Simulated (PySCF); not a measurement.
# C5H9NO2: NMR shifts and electronic excitations in gas and solvents, part 2 of 2

PySCF 2.14.0. Atoms count from 0. The steps go on from the part before.

### 5 Ultraviolet spectrum: B3LYP/def2-SVPD

Job settings and geometry (Å):

```
{"job": {"kind": "uv", "xc": "B3LYP", "basis": "def2-SVPD", "dynamic": true, "nstates": 6, "ntriplets": 0}, "charge": 0, "multiplicity": 1}
N      2.941903     0.396944     0.566211
C      2.120894    -0.418026     0.060155
C      0.671688    -0.142077    -0.239499
C     -0.272505    -1.091023     0.497847
C     -1.702940    -0.623654     0.275482
O     -1.828945     0.737138     0.611829
C     -0.947422     1.523156    -0.112277
O      0.387397     1.188055     0.115524
H      2.453602     1.287376     0.732435
H      2.459320    -1.439164    -0.191282
H      0.517744    -0.274107    -1.335066
H     -0.136225    -2.127335     0.150628
H     -0.037901    -1.053743     1.573622
H     -2.415414    -1.179659     0.900860
H     -1.990049    -0.779566    -0.786214
H     -1.081527     2.562731     0.213999
H     -1.166295     1.436415    -1.202204
```

Method: TDDFT B3LYP/def2-SVPD, vertical, gas phase, core orbitals frozen in the response.

What it wrote:

```text
coarse grid: 14248 points
cycle   1  E = -400.6303899297  dE =  1.168e+00  |g| = 8.152e-01  |ddm| = 6.542e+00
cycle   2  E = -400.3891723073  dE =  2.412e-01  |g| = 1.370e+00  |ddm| = 4.569e+00
cycle   3  E = -400.7561907616  dE = -3.670e-01  |g| = 1.559e-01  |ddm| = 3.344e+00
cycle   4  E = -400.7604431193  dE = -4.252e-03  |g| = 8.342e-02  |ddm| = 3.770e-01
cycle   5  E = -400.7619007731  dE = -1.458e-03  |g| = 2.091e-02  |ddm| = 2.067e-01
cycle   6  E = -400.7619888021  dE = -8.803e-05  |g| = 5.948e-03  |ddm| = 6.387e-02
cycle   7  E = -400.7619969078  dE = -8.106e-06  |g| = 6.270e-04  |ddm| = 1.502e-02
final grid: 137800 points
cycle   8  E = -400.8442331646  dE = -7.520e-05  |g| = 6.541e-03  |ddm| = 2.009e-01
cycle   9  E = -400.8442251443  dE =  8.020e-06  |g| = 9.294e-03  |ddm| = 2.997e-02
cycle  10  E = -400.8442422644  dE = -1.712e-05  |g| = 9.096e-04  |ddm| = 1.616e-02
cycle  11  E = -400.8442424379  dE = -1.735e-07  |g| = 2.890e-04  |ddm| = 1.835e-03
cycle  12  E = -400.8442424522  dE = -1.430e-08  |g| = 1.531e-04  |ddm| = 7.867e-04
cycle  13  E = -400.8442424571  dE = -4.956e-09  |g| = 4.824e-05  |ddm| = 4.952e-04
cycle  14  E = -400.8442424576  dE = -4.826e-10  |g| = 7.324e-06  |ddm| = 1.249e-04
converged SCF energy = -400.8442424576

Static polarisability (au): isotropic 74.181, principal 61.961 75.362 85.221

Singlet excitations
state   eV       nm        f      main configurations
  1   5.3288    232.7   0.00289   H->L 0.98
  2   6.6165    187.4   0.04824   H-1->L 0.62, H-2->L 0.33
  3   6.7758    183.0   0.00529   H-2->L 0.66, H-1->L 0.33
  4   6.9619    178.1   0.02217   H->L+1 0.89
  5   7.3692    168.2   0.00068   H-1->L+1 0.84
  6   7.4742    165.9   0.01723   H->L+2 0.42, H->L+3 0.33, H->L+4 0.11
```

Wall time 43 s (1 thread of Intel Xeon 6975P-C, shared host); peak memory 0.99 GiB.

The orbitals next to the gap, with their largest atomic shares:

| orbital | eV | atoms |
| --- | --- | --- |
| HOMO−3 | -8.95 | N0 42 %, C1 30 %, O7 7 % |
| HOMO−2 | -8.08 | O7 33 %, O5 22 %, C6 10 % |
| HOMO−1 | -7.97 | O5 40 %, O7 21 %, C3 9 % |
| HOMO | -7.39 | N0 58 %, C1 14 %, C2 8 % |
| LUMO | -0.50 | N0 37 %, C1 36 %, C2 6 % |
| LUMO+1 | 0.30 | C4 14 %, H11 11 %, H14 10 % |
| LUMO+2 | 0.81 | H12 13 %, H10 13 %, O5 10 % |

With each of the 6 states as a Gaussian band of 0.4 eV half-width at 1/e, the curve within the window shown has maxima at 232 nm (ε 120), 184 nm (ε 2,700) L/(mol cm). Beyond the last state computed it falls off for lack of states. The curve at chosen wavelengths:

nm, ε (L/mol/cm) and a bar:
```
      159        423 #####
      163        757 ########
      167       1029 ############
      171       1322 ###############
      175       1782 ####################
      179       2324 ##########################
      183       2661 ##############################
      188       2466 ############################
      192       1885 #####################
      196       1206 ##############
      200        654 #######
      204        307 ###
      208        134 #
      212         68 #
      216         58 
      220         72 #
      224         94 #
      228        111 #
      232        117 #
      237        109 #
      241         92 #
      245         72 #
      249         52 
      253         35 
      257         23 
      261         14
```

Ground-state properties from the same run:

| property | computed |
| --- | --- |
| dipole moment (D) | 3.49 |
| polarisability (Å³) | 10.99 |
| HOMO–LUMO gap (eV) | 6.89 |
| −ε(HOMO) (eV) | 7.39 |
| C6 with itself (au) | 2480 |

### 6 TDDFT and polarisability: B3LYP/def2-SVPD in dichloromethane

Settings changed since step 5:

```diff
@@ -1,2 +1,2 @@
-{"job": {"kind": "uv", "xc": "B3LYP", "basis": "def2-SVPD", "dynamic": true, "nstates": 6, "ntriplets": 0}, "charge": 0, "multiplicity": 1}
+{"job": {"kind": "uv", "xc": "B3LYP", "basis": "def2-SVPD", "solvent": "dichloromethane", "nstates": 6, "ntriplets": 0}, "charge": 0, "multiplicity": 1}
 N      2.941903     0.396944     0.566211
```

Level: TDDFT B3LYP/def2-SVPD, vertical, IEF-PCM dichloromethane (non-equilibrium linear response), core orbitals frozen in the response.

What it wrote:

```text
coarse grid: 14248 points
cycle   1  E = -400.6532374733  dE =  1.146e+00  |g| = 7.902e-01  |ddm| = 6.544e+00
cycle   2  E = -400.4729045331  dE =  1.803e-01  |g| = 1.250e+00  |ddm| = 4.554e+00
cycle   3  E = -400.7702510857  dE = -2.973e-01  |g| = 1.209e-01  |ddm| = 3.182e+00
cycle   4  E = -400.7727614481  dE = -2.510e-03  |g| = 6.370e-02  |ddm| = 3.193e-01
cycle   5  E = -400.7736131690  dE = -8.517e-04  |g| = 1.688e-02  |ddm| = 1.700e-01
cycle   6  E = -400.7736680403  dE = -5.487e-05  |g| = 5.213e-03  |ddm| = 6.290e-02
cycle   7  E = -400.7736742072  dE = -6.167e-06  |g| = 4.265e-04  |ddm| = 1.345e-02
final grid: 137800 points
cycle   8  E = -400.8558502564  dE = -7.499e-05  |g| = 6.497e-03  |ddm| = 2.005e-01
cycle   9  E = -400.8558424167  dE =  7.840e-06  |g| = 9.231e-03  |ddm| = 3.103e-02
cycle  10  E = -400.8558591829  dE = -1.677e-05  |g| = 8.503e-04  |ddm| = 1.672e-02
cycle  11  E = -400.8558593308  dE = -1.479e-07  |g| = 2.742e-04  |ddm| = 1.610e-03
cycle  12  E = -400.8558593445  dE = -1.371e-08  |g| = 1.361e-04  |ddm| = 7.779e-04
cycle  13  E = -400.8558593484  dE = -3.819e-09  |g| = 3.856e-05  |ddm| = 5.330e-04
cycle  14  E = -400.8558593487  dE = -3.065e-10  |g| = 6.391e-06  |ddm| = 1.083e-04
converged SCF energy = -400.8558593487

Static polarisability (au): isotropic 95.166, principal 81.665 95.841 107.992

Singlet excitations
state   eV       nm        f      main configurations
  1   5.4861    226.0   0.00358   H->L 0.88, H-1->L 0.08
  2   6.4120    193.4   0.07055   H-2->L 0.90
  3   6.5519    189.2   0.01271   H-1->L 0.88
  4   7.3701    168.2   0.02041   H->L+1 0.85
  5   7.5619    164.0   0.01449   H-1->L+1 0.72, H->L+2 0.11, H->L+3 0.11
  6   7.6390    162.3   0.02062   H-2->L+1 0.87
```

Run time: 39 s. Hardware: 1 thread of Intel Xeon 6975P-C, shared host; peak memory 1.1 GiB.

In short: HOMO -7.55 eV, LUMO -0.52 eV; lowest singlet 5.49 eV.

### 7 TDDFT and polarisability: B3LYP/def2-SVPD in water

Settings changed since step 6:

```diff
@@ -1,2 +1,2 @@
-{"job": {"kind": "uv", "xc": "B3LYP", "basis": "def2-SVPD", "solvent": "dichloromethane", "nstates": 6, "ntriplets": 0}, "charge": 0, "multiplicity": 1}
+{"job": {"kind": "uv", "xc": "B3LYP", "basis": "def2-SVPD", "solvent": "water", "nstates": 6, "ntriplets": 0}, "charge": 0, "multiplicity": 1}
 N      2.941903     0.396944     0.566211
```

Level: TDDFT B3LYP/def2-SVPD, vertical, IEF-PCM water (non-equilibrium linear response), core orbitals frozen in the response.

What it wrote:

```text
coarse grid: 14248 points
cycle   1  E = -400.6571595971  dE =  1.142e+00  |g| = 7.867e-01  |ddm| = 6.544e+00
cycle   2  E = -400.4838818436  dE =  1.733e-01  |g| = 1.234e+00  |ddm| = 4.567e+00
cycle   3  E = -400.7728753293  dE = -2.890e-01  |g| = 1.167e-01  |ddm| = 3.164e+00
cycle   4  E = -400.7752190906  dE = -2.344e-03  |g| = 6.070e-02  |ddm| = 3.145e-01
cycle   5  E = -400.7759921024  dE = -7.730e-04  |g| = 1.642e-02  |ddm| = 1.632e-01
cycle   6  E = -400.7760436809  dE = -5.158e-05  |g| = 5.122e-03  |ddm| = 6.438e-02
cycle   7  E = -400.7760496278  dE = -5.947e-06  |g| = 4.061e-04  |ddm| = 1.300e-02
final grid: 137800 points
cycle   8  E = -400.8582107862  dE = -7.486e-05  |g| = 6.510e-03  |ddm| = 2.005e-01
cycle   9  E = -400.8582029279  dE =  7.858e-06  |g| = 9.249e-03  |ddm| = 3.147e-02
cycle  10  E = -400.8582197389  dE = -1.681e-05  |g| = 8.477e-04  |ddm| = 1.699e-02
cycle  11  E = -400.8582198860  dE = -1.471e-07  |g| = 2.730e-04  |ddm| = 1.591e-03
cycle  12  E = -400.8582198996  dE = -1.363e-08  |g| = 1.355e-04  |ddm| = 7.900e-04
cycle  13  E = -400.8582199034  dE = -3.789e-09  |g| = 3.659e-05  |ddm| = 5.484e-04
cycle  14  E = -400.8582199037  dE = -2.742e-10  |g| = 6.319e-06  |ddm| = 1.028e-04
converged SCF energy = -400.8582199037

Static polarisability (au): isotropic 100.098, principal 87.140 100.142 113.011

Singlet excitations
state   eV       nm        f      main configurations
  1   5.5224    224.5   0.00355   H->L 0.82, H-2->L 0.14
  2   6.3834    194.2   0.06565   H-2->L 0.76, H-1->L 0.15
  3   6.5182    190.2   0.01486   H-1->L 0.80, H->L 0.10, H-2->L 0.09
  4   7.4112    167.3   0.01554   H->L+1 0.86
  5   7.5839    163.5   0.01565   H-1->L+1 0.61, H->L+2 0.18, H-2->L+1 0.10
  6   7.6491    162.1   0.01842   H-2->L+1 0.65, H-1->L+1 0.21
```

Run time: 39 s. Hardware: 1 thread of Intel Xeon 6975P-C, shared host; peak memory 1.1 GiB.

This run: HOMO -7.58 eV, LUMO -0.54 eV; lowest singlet 5.52 eV.

### 8 Comparing the runs: NMR shifts

Shifts (ppm) of some atoms, chosen among heavy atoms and hydrogens apart, with basis size and wall time:

| run | C1 | C2 | C4 | C3 | H8 | H10 | N0 | functions | time |
| --- | --- | --- | --- | --- | --- | --- | --- | --- | --- |
| PBE0/pcSseg-1 in dichloromethane | 181.3 | 78.1 | 68.1 | 31.1 | 10.27 | 3.83 | 330.0 | 181 | 23 s |
| PBE0/pcSseg-1 in water | 182.7 | 78.3 | 68.2 | 31.3 | 10.15 | 3.93 | 325.9 | 181 | 23 s |

The continuum's effect on the ground state:

| solvent | ε | polarisation energy (Eh) | μ (D) |
| --- | --- | --- | --- |
| dichloromethane | 8.93 | -0.0133 | 4.41 |
| water | 78.36 | -0.0165 | 4.63 |

### 9 Comparing the runs: electronic excitations

Excitations and ground-state properties, with basis size and wall time:

| run | lowest singlet (eV) | brightest (eV) | f | gap (eV) | α (Å³) | μ (D) | functions | time |
| --- | --- | --- | --- | --- | --- | --- | --- | --- |
| B3LYP/def2-SVPD | 5.33 | 6.62 | 0.048 | 6.89 | 10.99 | 3.49 | 238 | 43 s |
| B3LYP/def2-SVPD in dichloromethane | 5.49 | 6.41 | 0.071 | 7.03 | 14.10 | 4.64 | 238 | 39 s |
| B3LYP/def2-SVPD in water | 5.52 | 6.38 | 0.066 | 7.04 | 14.83 | 4.90 | 238 | 39 s |

The continuum's effect on the ground state:

| solvent | ε | polarisation energy (Eh) | μ (D) |
| --- | --- | --- | --- |
| dichloromethane | 8.93 | -0.0139 | 4.64 |
| water | 78.36 | -0.0174 | 4.90 |

### 10 Outcome

What follows sums up all 2 parts.

| quantity | value |
| --- | --- |
| point group | C1 |
| rotational constants (main isotopes) | 4.44, 1.56, 1.25 GHz |
| 13C shifts against TMS (PBE0/pcSseg-1, dichloromethane) | 181.3, 95.1, 78.1, 68.1, 31.1 ppm |
| 1H shifts against TMS (PBE0/pcSseg-1, dichloromethane) | 10.27, 7.76, 5.14, 4.74, 4.12, 3.83, 3.65, 1.47, 1.42 ppm |
| 15N shifts against NH3 (PBE0/pcSseg-1, dichloromethane) | 330.0 ppm |
| 17O shifts against H2O (PBE0/pcSseg-1, dichloromethane) | 81.9, 77.1 ppm |
| lowest singlet (B3LYP/def2-SVPD) | 5.33 eV (233 nm), f = 0.003 |
| brightest single state of those computed | state 2, 6.62 eV, f = 0.048 |
| range of the shift of N0 | 325.9 to 330.0 ppm |
| range of the lowest singlet | 5.33 to 5.52 eV |

Over 7 steps the energy fell by 0.177 eV; of the close pairs, C3–C4 changed most, 1.559 to 1.521 Å. At PBE0/pcSseg-1: Shielding is most anisotropic at N0 (span 651 ppm, paramagnetic term -389 ppm). The first singlet state (HOMO→LUMO 0.98) lies at 5.33 eV and is weak; of the 6 states computed, the strongest absorption comes from state 2 at 6.62 eV. In ppm, N0 moves most: its shift spreads over 4.1 ppm, from 325.9 (PBE0/pcSseg-1 in water) to 330.0 (PBE0/pcSseg-1 in dichloromethane). The continuum holds electrostatics alone: no hydrogen bonds to the solvent, and the gas-phase geometry is kept. The lowest singlet runs from 5.33 eV (B3LYP/def2-SVPD) to 5.52 eV (B3LYP/def2-SVPD in water), while the orbital gap spans 6.89 to 7.04 eV. The lowest state need not be the same one in every run.
